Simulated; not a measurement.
# Al63GeN64 defect cell: magnetic states


Program: an electronic-structure code. Level of theory: DFT PBE, scalar-relativistic, plane waves, PAW. These are calculated values, not measurements.

### Step 1. Starting point

Symmetry: P3m1, No. 156, trigonal system. The conventional cell has a = 12.448 Å, b = 12.448 Å, c = 9.960 Å, α = 90.00°, β = 90.00°, γ = 120.00°. Around Ge (site symmetry 3m) lie 4 N at 1.89 to 1.90 Å. Al (site symmetry 3m) is surrounded by 4 N at 1.89 to 1.90 Å. Around Al (site symmetry 1) lie 4 N at 1.89 to 1.90 Å. Al (site symmetry m) has 4 N at 1.89 to 1.90 Å as nearest neighbours. Only part of the 40 independent sites is listed.

The input asks for a charge of +1 e on the cell.

Structure file:

```
Ge Al N
1.0
    12.44800    0.00000    0.00000
    -6.22400   10.78028    0.00000
     0.00000    0.00000    9.96000
Ge Al N
1 63 64
Direct
  0.08333 0.16667 0.00000
  0.08333 0.16667 0.50000
  0.08333 0.41667 0.00000
  0.08333 0.41667 0.50000
  0.08333 0.66667 0.00000
  0.08333 0.66667 0.50000
  0.08333 0.91667 0.00000
  0.08333 0.91667 0.50000
  0.33333 0.16667 0.00000
  0.33333 0.16667 0.50000
  0.33333 0.41667 0.00000
  0.33333 0.41667 0.50000
  0.33333 0.66667 0.00000
  0.33333 0.66667 0.50000
  0.33333 0.91667 0.00000
  0.33333 0.91667 0.50000
  0.58333 0.16667 0.00000
  0.58333 0.16667 0.50000
  0.58333 0.41667 0.00000
  0.58333 0.41667 0.50000
  0.58333 0.66667 0.00000
  0.58333 0.66667 0.50000
  0.58333 0.91667 0.00000
  0.58333 0.91667 0.50000
  0.83333 0.16667 0.00000
  0.83333 0.16667 0.50000
  0.83333 0.41667 0.00000
  0.83333 0.41667 0.50000
  0.83333 0.66667 0.00000
  0.83333 0.66667 0.50000
  0.83333 0.91667 0.00000
  0.83333 0.91667 0.50000
  0.16667 0.08333 0.25000
  0.16667 0.08333 0.75000
  0.16667 0.33333 0.25000
  0.16667 0.33333 0.75000
  0.16667 0.58333 0.25000
  0.16667 0.58333 0.75000
  0.16667 0.83333 0.25000
  0.16667 0.83333 0.75000
  0.41667 0.08333 0.25000
  0.41667 0.08333 0.75000
  0.41667 0.33333 0.25000
  0.41667 0.33333 0.75000
  0.41667 0.58333 0.25000
  0.41667 0.58333 0.75000
  0.41667 0.83333 0.25000
  0.41667 0.83333 0.75000
  0.66667 0.08333 0.25000
  0.66667 0.08333 0.75000
  0.66667 0.33333 0.25000
  0.66667 0.33333 0.75000
  0.66667 0.58333 0.25000
  0.66667 0.58333 0.75000
  0.66667 0.83333 0.25000
  0.66667 0.83333 0.75000
  0.91667 0.08333 0.25000
  0.91667 0.08333 0.75000
  0.91667 0.33333 0.25000
  0.91667 0.33333 0.75000
  0.91667 0.58333 0.25000
  0.91667 0.58333 0.75000
  0.91667 0.83333 0.25000
  0.91667 0.83333 0.75000
  0.08333 0.16667 0.19100
  0.08333 0.16667 0.69100
  0.08333 0.41667 0.19100
  0.08333 0.41667 0.69100
  0.08333 0.66667 0.19100
  0.08333 0.66667 0.69100
  0.08333 0.91667 0.19100
  0.08333 0.91667 0.69100
  0.33333 0.16667 0.19100
  0.33333 0.16667 0.69100
  0.33333 0.41667 0.19100
  0.33333 0.41667 0.69100
  0.33333 0.66667 0.19100
  0.33333 0.66667 0.69100
  0.33333 0.91667 0.19100
  0.33333 0.91667 0.69100
  0.58333 0.16667 0.19100
  0.58333 0.16667 0.69100
  0.58333 0.41667 0.19100
  0.58333 0.41667 0.69100
  0.58333 0.66667 0.19100
  0.58333 0.66667 0.69100
  0.58333 0.91667 0.19100
  0.58333 0.91667 0.69100
  0.83333 0.16667 0.19100
  0.83333 0.16667 0.69100
  0.83333 0.41667 0.19100
  0.83333 0.41667 0.69100
  0.83333 0.66667 0.19100
  0.83333 0.66667 0.69100
  0.83333 0.91667 0.19100
  0.83333 0.91667 0.69100
  0.16667 0.08333 0.44100
  0.16667 0.08333 0.94100
  0.16667 0.33333 0.44100
  0.16667 0.33333 0.94100
  0.16667 0.58333 0.44100
  0.16667 0.58333 0.94100
  0.16667 0.83333 0.44100
  0.16667 0.83333 0.94100
  0.41667 0.08333 0.44100
  0.41667 0.08333 0.94100
  0.41667 0.33333 0.44100
  0.41667 0.33333 0.94100
  0.41667 0.58333 0.44100
  0.41667 0.58333 0.94100
  0.41667 0.83333 0.44100
  0.41667 0.83333 0.94100
  0.66667 0.08333 0.44100
  0.66667 0.08333 0.94100
  0.66667 0.33333 0.44100
  0.66667 0.33333 0.94100
  0.66667 0.58333 0.44100
  0.66667 0.58333 0.94100
  0.66667 0.83333 0.44100
  0.66667 0.83333 0.94100
  0.91667 0.08333 0.44100
  0.91667 0.08333 0.94100
  0.91667 0.33333 0.44100
  0.91667 0.33333 0.94100
  0.91667 0.58333 0.44100
  0.91667 0.58333 0.94100
  0.91667 0.83333 0.44100
  0.91667 0.83333 0.94100
```

### Step 2. Relaxing the atoms: Al63GeN64 defect cell, no spin, charge +1

The input, input.yaml:

```yaml
crystal:
  lattice:
    - [12.448, 0.0, 0.0]
    - [-6.224, 10.7802842264, 0.0]
    - [0.0, 0.0, 9.96]
  atoms:
    - { symbol: Ge, position: [0.0833333332, 0.1666666668, 0.0] }
    - { symbol: Al, position: [0.0833333332, 0.1666666668, 0.5] }
    - { symbol: Al, position: [0.0833333332, 0.4166666667, 0.0] }
    - { symbol: Al, position: [0.0833333332, 0.4166666667, 0.5] }
    - { symbol: Al, position: [0.0833333332, 0.6666666668, 0.0] }
    - { symbol: Al, position: [0.0833333332, 0.6666666668, 0.5] }
    - { symbol: Al, position: [0.0833333332, 0.9166666668, 0.0] }
    - { symbol: Al, position: [0.0833333332, 0.9166666668, 0.5] }
    - { symbol: Al, position: [0.3333333333, 0.1666666668, 0.0] }
    - { symbol: Al, position: [0.3333333333, 0.1666666668, 0.5] }
    - { symbol: Al, position: [0.3333333333, 0.4166666667, 0.0] }
    - { symbol: Al, position: [0.3333333333, 0.4166666667, 0.5] }
    - { symbol: Al, position: [0.3333333333, 0.6666666668, 0.0] }
    - { symbol: Al, position: [0.3333333333, 0.6666666668, 0.5] }
    - { symbol: Al, position: [0.3333333333, 0.9166666668, 0.0] }
    - { symbol: Al, position: [0.3333333333, 0.9166666668, 0.5] }
    - { symbol: Al, position: [0.5833333332, 0.1666666668, 0.0] }
    - { symbol: Al, position: [0.5833333332, 0.1666666668, 0.5] }
    - { symbol: Al, position: [0.5833333332, 0.4166666667, 0.0] }
    - { symbol: Al, position: [0.5833333332, 0.4166666667, 0.5] }
    - { symbol: Al, position: [0.5833333332, 0.6666666668, 0.0] }
    - { symbol: Al, position: [0.5833333332, 0.6666666668, 0.5] }
    - { symbol: Al, position: [0.5833333332, 0.9166666668, 0.0] }
    - { symbol: Al, position: [0.5833333332, 0.9166666668, 0.5] }
    - { symbol: Al, position: [0.8333333332, 0.1666666668, 0.0] }
    - { symbol: Al, position: [0.8333333332, 0.1666666668, 0.5] }
    - { symbol: Al, position: [0.8333333332, 0.4166666667, 0.0] }
    - { symbol: Al, position: [0.8333333332, 0.4166666667, 0.5] }
    - { symbol: Al, position: [0.8333333332, 0.6666666668, 0.0] }
    - { symbol: Al, position: [0.8333333332, 0.6666666668, 0.5] }
    - { symbol: Al, position: [0.8333333332, 0.9166666668, 0.0] }
    - { symbol: Al, position: [0.8333333332, 0.9166666668, 0.5] }
    - { symbol: Al, position: [0.1666666668, 0.0833333332, 0.25] }
    - { symbol: Al, position: [0.1666666668, 0.0833333332, 0.75] }
    - { symbol: Al, position: [0.1666666668, 0.3333333333, 0.25] }
    - { symbol: Al, position: [0.1666666668, 0.3333333333, 0.75] }
    - { symbol: Al, position: [0.1666666668, 0.5833333332, 0.25] }
    - { symbol: Al, position: [0.1666666668, 0.5833333332, 0.75] }
    - { symbol: Al, position: [0.1666666668, 0.8333333332, 0.25] }
    - { symbol: Al, position: [0.1666666668, 0.8333333332, 0.75] }
    - { symbol: Al, position: [0.4166666667, 0.0833333332, 0.25] }
    - { symbol: Al, position: [0.4166666667, 0.0833333332, 0.75] }
    - { symbol: Al, position: [0.4166666667, 0.3333333333, 0.25] }
    - { symbol: Al, position: [0.4166666667, 0.3333333333, 0.75] }
    - { symbol: Al, position: [0.4166666667, 0.5833333332, 0.25] }
    - { symbol: Al, position: [0.4166666667, 0.5833333332, 0.75] }
    - { symbol: Al, position: [0.4166666667, 0.8333333332, 0.25] }
    - { symbol: Al, position: [0.4166666667, 0.8333333332, 0.75] }
    - { symbol: Al, position: [0.6666666668, 0.0833333332, 0.25] }
    - { symbol: Al, position: [0.6666666668, 0.0833333332, 0.75] }
    - { symbol: Al, position: [0.6666666668, 0.3333333333, 0.25] }
    - { symbol: Al, position: [0.6666666668, 0.3333333333, 0.75] }
    - { symbol: Al, position: [0.6666666668, 0.5833333332, 0.25] }
    - { symbol: Al, position: [0.6666666668, 0.5833333332, 0.75] }
    - { symbol: Al, position: [0.6666666668, 0.8333333332, 0.25] }
    - { symbol: Al, position: [0.6666666668, 0.8333333332, 0.75] }
    - { symbol: Al, position: [0.9166666668, 0.0833333332, 0.25] }
    - { symbol: Al, position: [0.9166666668, 0.0833333332, 0.75] }
    - { symbol: Al, position: [0.9166666668, 0.3333333333, 0.25] }
    - { symbol: Al, position: [0.9166666668, 0.3333333333, 0.75] }
    - { symbol: Al, position: [0.9166666668, 0.5833333332, 0.25] }
    - { symbol: Al, position: [0.9166666668, 0.5833333332, 0.75] }
    - { symbol: Al, position: [0.9166666668, 0.8333333332, 0.25] }
    - { symbol: Al, position: [0.9166666668, 0.8333333332, 0.75] }
    - { symbol: "N", position: [0.0833333332, 0.1666666668, 0.191] }
    - { symbol: "N", position: [0.0833333332, 0.1666666668, 0.691] }
    - { symbol: "N", position: [0.0833333332, 0.4166666667, 0.191] }
    - { symbol: "N", position: [0.0833333332, 0.4166666667, 0.691] }
    - { symbol: "N", position: [0.0833333332, 0.6666666668, 0.191] }
    - { symbol: "N", position: [0.0833333332, 0.6666666668, 0.691] }
    - { symbol: "N", position: [0.0833333332, 0.9166666668, 0.191] }
    - { symbol: "N", position: [0.0833333332, 0.9166666668, 0.691] }
    - { symbol: "N", position: [0.3333333333, 0.1666666668, 0.191] }
    - { symbol: "N", position: [0.3333333333, 0.1666666668, 0.691] }
    - { symbol: "N", position: [0.3333333333, 0.4166666667, 0.191] }
    - { symbol: "N", position: [0.3333333333, 0.4166666667, 0.691] }
    - { symbol: "N", position: [0.3333333333, 0.6666666668, 0.191] }
    - { symbol: "N", position: [0.3333333333, 0.6666666668, 0.691] }
    - { symbol: "N", position: [0.3333333333, 0.9166666668, 0.191] }
    - { symbol: "N", position: [0.3333333333, 0.9166666668, 0.691] }
    - { symbol: "N", position: [0.5833333332, 0.1666666668, 0.191] }
    - { symbol: "N", position: [0.5833333332, 0.1666666668, 0.691] }
    - { symbol: "N", position: [0.5833333332, 0.4166666667, 0.191] }
    - { symbol: "N", position: [0.5833333332, 0.4166666667, 0.691] }
    - { symbol: "N", position: [0.5833333332, 0.6666666668, 0.191] }
    - { symbol: "N", position: [0.5833333332, 0.6666666668, 0.691] }
    - { symbol: "N", position: [0.5833333332, 0.9166666668, 0.191] }
    - { symbol: "N", position: [0.5833333332, 0.9166666668, 0.691] }
    - { symbol: "N", position: [0.8333333332, 0.1666666668, 0.191] }
    - { symbol: "N", position: [0.8333333332, 0.1666666668, 0.691] }
    - { symbol: "N", position: [0.8333333332, 0.4166666667, 0.191] }
    - { symbol: "N", position: [0.8333333332, 0.4166666667, 0.691] }
    - { symbol: "N", position: [0.8333333332, 0.6666666668, 0.191] }
    - { symbol: "N", position: [0.8333333332, 0.6666666668, 0.691] }
    - { symbol: "N", position: [0.8333333332, 0.9166666668, 0.191] }
    - { symbol: "N", position: [0.8333333332, 0.9166666668, 0.691] }
    - { symbol: "N", position: [0.1666666668, 0.0833333332, 0.441] }
    - { symbol: "N", position: [0.1666666668, 0.0833333332, 0.941] }
    - { symbol: "N", position: [0.1666666668, 0.3333333333, 0.441] }
    - { symbol: "N", position: [0.1666666668, 0.3333333333, 0.941] }
    - { symbol: "N", position: [0.1666666668, 0.5833333332, 0.441] }
    - { symbol: "N", position: [0.1666666668, 0.5833333332, 0.941] }
    - { symbol: "N", position: [0.1666666668, 0.8333333332, 0.441] }
    - { symbol: "N", position: [0.1666666668, 0.8333333332, 0.941] }
    - { symbol: "N", position: [0.4166666667, 0.0833333332, 0.441] }
    - { symbol: "N", position: [0.4166666667, 0.0833333332, 0.941] }
    - { symbol: "N", position: [0.4166666667, 0.3333333333, 0.441] }
    - { symbol: "N", position: [0.4166666667, 0.3333333333, 0.941] }
    - { symbol: "N", position: [0.4166666667, 0.5833333332, 0.441] }
    - { symbol: "N", position: [0.4166666667, 0.5833333332, 0.941] }
    - { symbol: "N", position: [0.4166666667, 0.8333333332, 0.441] }
    - { symbol: "N", position: [0.4166666667, 0.8333333332, 0.941] }
    - { symbol: "N", position: [0.6666666668, 0.0833333332, 0.441] }
    - { symbol: "N", position: [0.6666666668, 0.0833333332, 0.941] }
    - { symbol: "N", position: [0.6666666668, 0.3333333333, 0.441] }
    - { symbol: "N", position: [0.6666666668, 0.3333333333, 0.941] }
    - { symbol: "N", position: [0.6666666668, 0.5833333332, 0.441] }
    - { symbol: "N", position: [0.6666666668, 0.5833333332, 0.941] }
    - { symbol: "N", position: [0.6666666668, 0.8333333332, 0.441] }
    - { symbol: "N", position: [0.6666666668, 0.8333333332, 0.941] }
    - { symbol: "N", position: [0.9166666668, 0.0833333332, 0.441] }
    - { symbol: "N", position: [0.9166666668, 0.0833333332, 0.941] }
    - { symbol: "N", position: [0.9166666668, 0.3333333333, 0.441] }
    - { symbol: "N", position: [0.9166666668, 0.3333333333, 0.941] }
    - { symbol: "N", position: [0.9166666668, 0.5833333332, 0.441] }
    - { symbol: "N", position: [0.9166666668, 0.5833333332, 0.941] }
    - { symbol: "N", position: [0.9166666668, 0.8333333332, 0.441] }
    - { symbol: "N", position: [0.9166666668, 0.8333333332, 0.941] }
total_charge: 1
scf:
  occupations: { method: fixed }
output:
  forces: true
  stress: false
  eigenvalues: true
  efg: {}
  charged_corrections: { epsilon: 8.5 }
hamiltonian:
  xc: pbe
kpoints:
  mp_grid: { grid: [1, 1, 1] }
relax:
  f_tol: 0.02
  max_steps: 50
```

Command:

```bash
$ dft run input.yaml --threads 8 --pin off --max-ram 24576MiB --backend cpu --events-out ev --progress --plain --runs-dir out
```

Standard output:

```text
Warning: RAYON_NUM_THREADS=8 ignored (pool sized by the plan → 8); use --threads N
Engine: dft, x86_64-unknown-linux-gnu
Pseudopotentials: kind: paw
Pseudopotential: Ge, paw, valence charge 14, recommended cutoff 420 eV (normal), Ge.paw
Pseudopotential: Al, paw, valence charge 3, recommended cutoff 420 eV (normal), Al.paw
Pseudopotential: N, paw, valence charge 5, recommended cutoff 420 eV (normal), N.paw
Functional definition: PBE
  parameter kappa = 0.804
  parameter beta = 0.06672455060314922
  exchange = pbe_x(kappa = kappa, mu = beta*pi^2/3)
  correlation = pbe_c(beta = beta)
Crystal: 128 atoms, lattice volume = 1336.562 Å³
Basis set: ecut = 420 eV, 26061 PW (Γ), exchange–correlation on 180×180×144 points (8 copies of the dense FFT grid, shifted against one another)
Bands: 389, of which v1, the nominal top of the filled ones, is band 261 counted from 1 (260 counted from 0)
Symmetry: 6 space group operations
Space group: P3m1 (ITA 156), of the structure as read, at distance tolerance 1.1e-4 Å
k-points: 1
Non-local potential: Ge, projectors of the file, l = 0: 2, l = 1: 2, l = 2: 3, l = 3: 1
Non-local potential: Al, projectors of the file, l = 0: 2, l = 1: 2, l = 2: 1
Non-local potential: N, projectors of the file, l = 0: 2, l = 1: 2, l = 2: 1
PAW form: soft (Blöchl's): semilocal exchange-correlation on the pseudo side does not see the compensation charge
PAW one-centre angular grid: Ge, 590 points (default); XC on 64 Gauss nodes
PAW one-centre angular grid: Al, 110 points (default); XC on 64 Gauss nodes
PAW one-centre angular grid: N, 110 points (default); XC on 64 Gauss nodes
Initial density: superposition of atomic densities (neutral atoms scaled as one to the charged cell's electrons: chi_scale 0, normalization atom), corrected by the library's trained network
Initial wavefunctions: pseudopotential atomic-orbital guess
Functional: x = pbe(κ = 0.804, μ = 0.2195149727645171), c = pbe(β = 0.06672455060314922)
SCF iter   1: F=—  HF=-62914.714231 eV  |F-HF|=—  |Δ(HF+E_count)|=         —  Δρ=3.20e-3  dr2=1.36e-1  ethr=1.77e-3  ⟨swp⟩=5.0  Hψ=1413  notcnv=0  defer=125
preconditioner: auto → Resta (q_TF=auto, 2.333 Å⁻¹)  ε∞=4.1  [insulator: Δε(μ)=3.864 eV  Ē_g=13.145 eV  n_scr=282 (ndim 8)  ℏωp=23.0 eV  f_vac=0.000  ε∞_Penn≈4.1]
SCF iter   2: F=—  HF=-62914.671494 eV  |F-HF|=—  |Δ(HF+E_count)|=   4.27e-2  Δρ=7.36e-4  dr2=6.08e-3  ethr=2.61e-5  ⟨swp⟩=2.0  Hψ=711  notcnv=0  defer=126
SCF iter   3: F=—  HF=-62914.664311 eV  |F-HF|=—  |Δ(HF+E_count)|=   7.18e-3  Δρ=3.94e-4  dr2=1.82e-3  ethr=1.17e-6  ⟨swp⟩=2.0  Hψ=434  notcnv=0  defer=126
SCF iter   4: F=—  HF=-62914.664815 eV  |F-HF|=—  |Δ(HF+E_count)|=   5.04e-4  Δρ=8.44e-5  dr2=9.66e-5  ethr=3.48e-7  ⟨swp⟩=2.0  Hψ=529  notcnv=0  defer=126
SCF iter   5: F=—  HF=-62914.664816 eV  |F-HF|=—  |Δ(HF+E_count)|=   9.33e-7  Δρ=3.41e-5  dr2=1.54e-5  ethr=1.85e-8  ⟨swp⟩=2.0  Hψ=515  notcnv=0  defer=126
SCF iter   6: F=-62914.664820 eV  HF=-62914.664820 eV  |F-HF|=3.93e-7  |Δ(HF+E_count)|=   3.72e-6  Δρ=9.56e-6  dr2=1.41e-6  ethr=1.92e-9  ⟨swp⟩=18.0  Hψ=2717  notcnv=0
SCF 1 converged in 6 iterations: F = -62914.664820 eV  dr2 = 1.41e-6
relax step   1: F+E_penalty+E_count = -62914.66482024 eV  Δ(F+E_penalty+E_count) = +0.000e0 eV  max|allowed force component| = 9.905e-1 eV/Å  Δτ_max = 0.0000 Å  (6 SCF iters, dr2 threshold 1.00e-5 eV, accepted)
[... 10 lines left out ...]
relax step   2: F+E_penalty+E_count = -62914.86263984 eV  Δ(F+E_penalty+E_count) = -1.978e-1 eV  max|allowed force component| = 3.808e-1 eV/Å  Δτ_max = 0.0284 Å  (5 SCF iters, dr2 threshold 6.13e-5 eV, accepted)
[... 22 lines left out ...]
relax step   5: F+E_penalty+E_count = -62914.90934915 eV  Δ(F+E_penalty+E_count) = -3.700e-8 eV  max|allowed force component| = 1.739e-2 eV/Å  Δτ_max = 0.0000 Å  (3 SCF iters, accepted)
SCF converged after 3 iterations
Free energy (F): -62914.909349 eV
Harris-Foulkes:  -62914.909349 eV  (|F-HF|=9.14e-9)
Internal energy: -62914.909349 eV  (E = F + TS)
E sigma→0 (E₀):  -62914.909349 eV
Fermi energy:    7.258440 eV
[... 487 lines left out ...]
    - { symbol: N, position: [0.333273271314553, 0.416619118667816, 0.6913831990449256] }
    - { symbol: N, position: [0.33329608712589937, 0.6665921742517987, 0.19098286604444042] }
    - { symbol: N, position: [0.33332687293021973, 0.6666537458604395, 0.6909221104849199] }
    - { symbol: N, position: [0.3332960871258994, 0.9167039128741009, 0.19098286604444042] }
    - { symbol: N, position: [0.33332687293021973, 0.9166731270697804, 0.6909221104849199] }
    - { symbol: N, position: [0.5833318200433277, 0.16666364008665546, 0.1906896830024909] }
    - { symbol: N, position: [0.5833352104642627, 0.16667042092852544, 0.691057964035967] }
    - { symbol: N, position: [0.5832276437492723, 0.416613821874636, 0.1908549835016599] }
    - { symbol: N, position: [0.5833135006248236, 0.4166567503124118, 0.6910365481414903] }
    - { symbol: N, position: [0.5833318200433277, 0.6666681799566723, 0.1906896830024909] }
    - { symbol: N, position: [0.5833352104642626, 0.6666647895357372, 0.691057964035967] }
    - { symbol: N, position: [0.5834078257482014, 0.9167039128741009, 0.19098286604444042] }
    - { symbol: N, position: [0.5833462541395606, 0.9166731270697804, 0.6909221104849199] }
    - { symbol: N, position: [0.8335762639971307, 0.1666955473928368, 0.19105805050765706] }
    - { symbol: N, position: [0.8333808813321838, 0.16665415264673694, 0.6913831990449256] }
    - { symbol: N, position: [0.8333861781253638, 0.416613821874636, 0.1908549835016599] }
    - { symbol: N, position: [0.8333432496875881, 0.4166567503124118, 0.6910365481414903] }
    - { symbol: N, position: [0.8333861781253638, 0.6667723562507276, 0.1908549835016599] }
    - { symbol: N, position: [0.8333432496875881, 0.6666864993751763, 0.6910365481414903] }
    - { symbol: N, position: [0.8335762639971308, 0.9168807166042942, 0.19105805050765706] }
    - { symbol: N, position: [0.8333808813321839, 0.9167267286854472, 0.6913831990449256] }
    - { symbol: N, position: [0.16644877604212743, 0.08355122395787257, 0.4415586462395463] }
    - { symbol: N, position: [0.16601561561657344, 0.08398438438342659, 0.9410436307340794] }
    - { symbol: N, position: [0.1664487760421274, 0.3328975520842548, 0.4415586462395463] }
    - { symbol: N, position: [0.16601561561657338, 0.33203123123314676, 0.9410436307340794] }
    - { symbol: N, position: [0.16662171509823454, 0.583227597276559, 0.4410300836288632] }
    - { symbol: N, position: [0.16684918343370891, 0.5829923616500065, 0.9408033147436254] }
    - { symbol: N, position: [0.16662171509823465, 0.8333941178216755, 0.4410300836288632] }
    - { symbol: N, position: [0.16684918343370891, 0.8338568217837024, 0.9408033147436254] }
    - { symbol: N, position: [0.4166058821783245, 0.08337828490176538, 0.4410300836288632] }
    - { symbol: N, position: [0.41614317821629754, 0.08315081656629103, 0.9408033147436254] }
    - { symbol: N, position: [0.41665307728546164, 0.33332653864273076, 0.44130486307226746] }
    - { symbol: N, position: [0.41651994115798313, 0.33325997057899154, 0.9410088928487955] }
    - { symbol: N, position: [0.41660588217832445, 0.583227597276559, 0.4410300836288632] }
    - { symbol: N, position: [0.4161431782162975, 0.5829923616500065, 0.9408033147436254] }
    - { symbol: N, position: [0.41666666666666663, 0.8333333333333333, 0.44092544245426213] }
    - { symbol: N, position: [0.41666666666666663, 0.8333333333333333, 0.9408557887772528] }
    - { symbol: N, position: [0.6667724027234408, 0.08337828490176538, 0.4410300836288632] }
    - { symbol: N, position: [0.6670076383499934, 0.08315081656629103, 0.9408033147436254] }
    - { symbol: N, position: [0.6666502755834516, 0.33330055116690327, 0.4409294061824043] }
    - { symbol: N, position: [0.6665814984847536, 0.33316299696950735, 0.9408791325171656] }
    - { symbol: N, position: [0.6666502755834516, 0.5833497244165483, 0.4409294061824043] }
    - { symbol: N, position: [0.6665814984847536, 0.5834185015152463, 0.9408791325171656] }
    - { symbol: N, position: [0.666772402723441, 0.8333941178216755, 0.4410300836288632] }
    - { symbol: N, position: [0.6670076383499934, 0.8338568217837024, 0.9408033147436254] }
    - { symbol: N, position: [0.9171024479157451, 0.08355122395787257, 0.4415586462395463] }
    - { symbol: N, position: [0.9179687687668534, 0.08398438438342659, 0.9410436307340794] }
    - { symbol: N, position: [0.9166734613572691, 0.33332653864273076, 0.44130486307226746] }
    - { symbol: N, position: [0.9167400294210082, 0.33325997057899154, 0.9410088928487955] }
    - { symbol: N, position: [0.9166994488330966, 0.5833497244165483, 0.4409294061824043] }
    - { symbol: N, position: [0.9168370030304926, 0.5834185015152463, 0.9408791325171656] }
    - { symbol: N, position: [0.9166734613572691, 0.8333469227145384, 0.44130486307226746] }
    - { symbol: N, position: [0.9167400294210084, 0.8334800588420168, 0.9410088928487955] }
```

It took 20 s on 8 threads of Intel Xeon 6975P-C (Granite Rapids), shared host; peak memory 1.9 GiB.

Relaxation path:

```
step  energy from step 1 (eV/cell)  largest force component (eV/Å)
   1                        0.0000                          0.9905
   2                       -0.1978                          0.3808
   3                       -0.2434                          0.0864
   4                       -0.2445                          0.0173
   5                       -0.2445                          0.0174
```

Step 1 is the start.

(Part 1 of 4 ends here.)
